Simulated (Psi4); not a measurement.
**GeO (SMILES [O]=[Ge]): HF/def2-TZVPD (ints tolerance 1e-08, sweep point 4)**

What is the vertical ionisation energy of GeO at HF/def2-TZVPD (ints tolerance 1e-08, sweep point 4)? 

The results are computed with Psi4 1.11.

4 further runs of the same task are left out: 4 set aside as unsound or not needed.

## 1. The molecule

The species is GeO (2 atoms), meant as a singlet with charge 0. As SMILES, `[O]=[Ge]`. The coordinates come from a PBE0-D4/def2-TZVP relaxation.

Bond lengths: O1–Ge2 1.623 Å.

## 2. A single-point energy at HF/def2-TZVPD (ints tolerance 1e-08, sweep point 4)

calc.in

```
memory 1600 mb

molecule m {
  0 1
  O      0.000000     0.000000    -0.023040
  Ge     0.000000     0.000000     1.599530
  symmetry c1
}

set {
  puream true
  scf_type direct
  ints_tolerance 1e-08
  maxiter 60
}

result = energy("scf/def2-TZVPD")
```

The run is started by

```sh
$ psi4 -i calc.in -o calc.out -n 1
```

calc.out (excerpt; [...] marks lines left out):

```text
[...]
  Running in c1 symmetry.
[...]
  Nuclear repulsion =   83.490614230215044
[...]
  Multiplicity = 1
[...]
  Nalpha       = 20
  Nbeta        = 20
[...]
    Number of basis functions: 94
[...]
   @DF-RHF iter   1: -2149.27432261605190   -3.74952e+00   2.76598e-02 DIIS/ADIIS
[...]
   @RHF iter  10: -2150.25381209650050   -1.24674e-08   3.02438e-07 DIIS
[...]
    Orbital Energies [Eh]
    ---------------------
    Doubly Occupied:
       1A   -405.267129     2A    -52.174343     3A    -46.261713
       4A    -46.261713     5A    -46.258507     6A    -20.530115
       7A     -7.219266     8A     -5.194111     9A     -5.194111
      10A     -5.185966    11A     -1.670664    12A     -1.670664
      13A     -1.669015    14A     -1.661564    15A     -1.661564
      16A     -1.224494    17A     -0.610491    18A     -0.448729
      19A     -0.448729    20A     -0.425730
[...]
  @RHF Final Energy: -2150.25381209650050
   => Energetics <=
    Nuclear Repulsion Energy =             83.4906142302150442
    One-Electron Energy =               -3165.4116157640005440
    Two-Electron Energy =                 931.6671894372844918
    Total Energy =                      -2150.2538120965009512
[...]
 Multipole Moments:
 ------------------------------------------------------------------------------------
     Multipole            Electronic (a.u.)      Nuclear  (a.u.)        Total (a.u.)
 ------------------------------------------------------------------------------------
 L = 1.  Multiply by 2.5417464519 to convert [e a0] to [Debye]
 Dipole X            :         -0.0000000            0.0000000           -0.0000000
 Dipole Y            :         -0.0000000            0.0000000           -0.0000000
 Dipole Z            :          4.3670355           -2.7121121            1.6549234
 Magnitude           :                                                    1.6549234
[...]
```

Run time: 4.8 s. Hardware: 1 thread of Intel Xeon at 2.70GHz, shared host; peak memory 0.24 GiB.

## 3. The doublet cation at the same level

job.inp

```
memory 1600 MB

molecule {
  1 2
  O      0.000000     0.000000    -0.023040
  Ge     0.000000     0.000000     1.599530
  units angstrom
  symmetry c1
}

set {
  basis def2-TZVPD
  reference uhf
  puream true
  scf_type direct
  ints_tolerance 1e-08
  maxiter 100
}

E, wfn = energy("hf", return_wfn=True)
```

The run is started by

```sh
$ psi4 job.inp job.out -n 1
```

job.out (excerpt; [...] marks lines left out):

```text
[...]
  Running in c1 symmetry.
[...]
  Nuclear repulsion =   83.490614230215044
[...]
  Multiplicity = 2
[...]
  Nalpha       = 20
  Nbeta        = 19
[...]
    Number of basis functions: 94
[...]
   @DF-UHF iter   1: -2148.98138786455229   -3.45658e+00   2.69530e-02 ADIIS/DIIS
[...]
   @UHF iter  15: -2149.90063718720785   -1.20153e-08   3.07405e-07 DIIS
[...]
   @S^2 Observed:                7.962333527E-01
[...]
    Orbital Energies [Eh]
    ---------------------
    Alpha Occupied:
       1A   -405.602925     2A    -52.506555     3A    -46.593061
       4A    -46.592933     5A    -46.592933     6A    -20.902110
       7A     -7.550636     8A     -5.523992     9A     -5.520608
      10A     -5.520608    11A     -2.010082    12A     -1.995456
      13A     -1.995456    14A     -1.994502    15A     -1.994502
      16A     -1.630139    17A     -1.019463    18A     -0.833689
      19A     -0.833689    20A     -0.769113
    Alpha Virtual:
      21A     -0.227416    22A     -0.227416    23A     -0.108460
      24A     -0.088055    25A     -0.026012    26A     -0.026012
[...]
  @UHF Final Energy: -2149.90063718720785
   => Energetics <=
    Nuclear Repulsion Energy =             83.4906142302150442
    One-Electron Energy =               -3152.1267216130904671
    Two-Electron Energy =                 918.7354701956672898
    Total Energy =                      -2149.9006371872078489
  UHF NO Occupations:
  HONO-2 :   18  A 1.9956928
  HONO-1 :   19  A 1.9866256
[...]
 Multipole Moments:
 ------------------------------------------------------------------------------------
     Multipole            Electronic (a.u.)      Nuclear  (a.u.)        Total (a.u.)
 ------------------------------------------------------------------------------------
 L = 1.  Multiply by 2.5417464519 to convert [e a0] to [Debye]
 Dipole X            :         -0.0000000            0.0000000           -0.0000000
 Dipole Y            :          0.0000000            0.0000000            0.0000000
 Dipole Z            :          3.7646255           -2.7121121            1.0525135
 Magnitude           :                                                    1.0525135
[...]
```

Run time: 5.4 s. Hardware: 1 thread of Intel Xeon at 2.70GHz, shared host; peak memory 0.24 GiB.

## 4. Results

At HF/def2-TZVPD (ints tolerance 1e-08, sweep point 4):

| quantity | value |
| --- | --- |
| singlet GeO: total energy | -2150.25381 Eh |
| singlet GeO: dipole moment | 4.21 D |
| singlet GeO: HOMO energy | -11.58 eV |
| singlet GeO: LUMO energy | 0.70 eV |
| singlet GeO: HOMO–LUMO gap | 12.28 eV |
| doublet cation: total energy | -2149.90064 Eh |
| doublet cation: HOMO energy (highest over α and β) | -20.93 eV |
| doublet cation: LUMO energy (lowest over α and β) | -7.64 eV |
| doublet cation: ⟨S²⟩ | 0.796 |
| vertical ionisation energy (to the doublet cation) | 9.610 eV |

The vertical ionisation energy comes to 9.61 eV (927 kJ/mol). −ε(HOMO) before ionisation, 11.58 eV, is 1.97 eV above this ionisation energy.
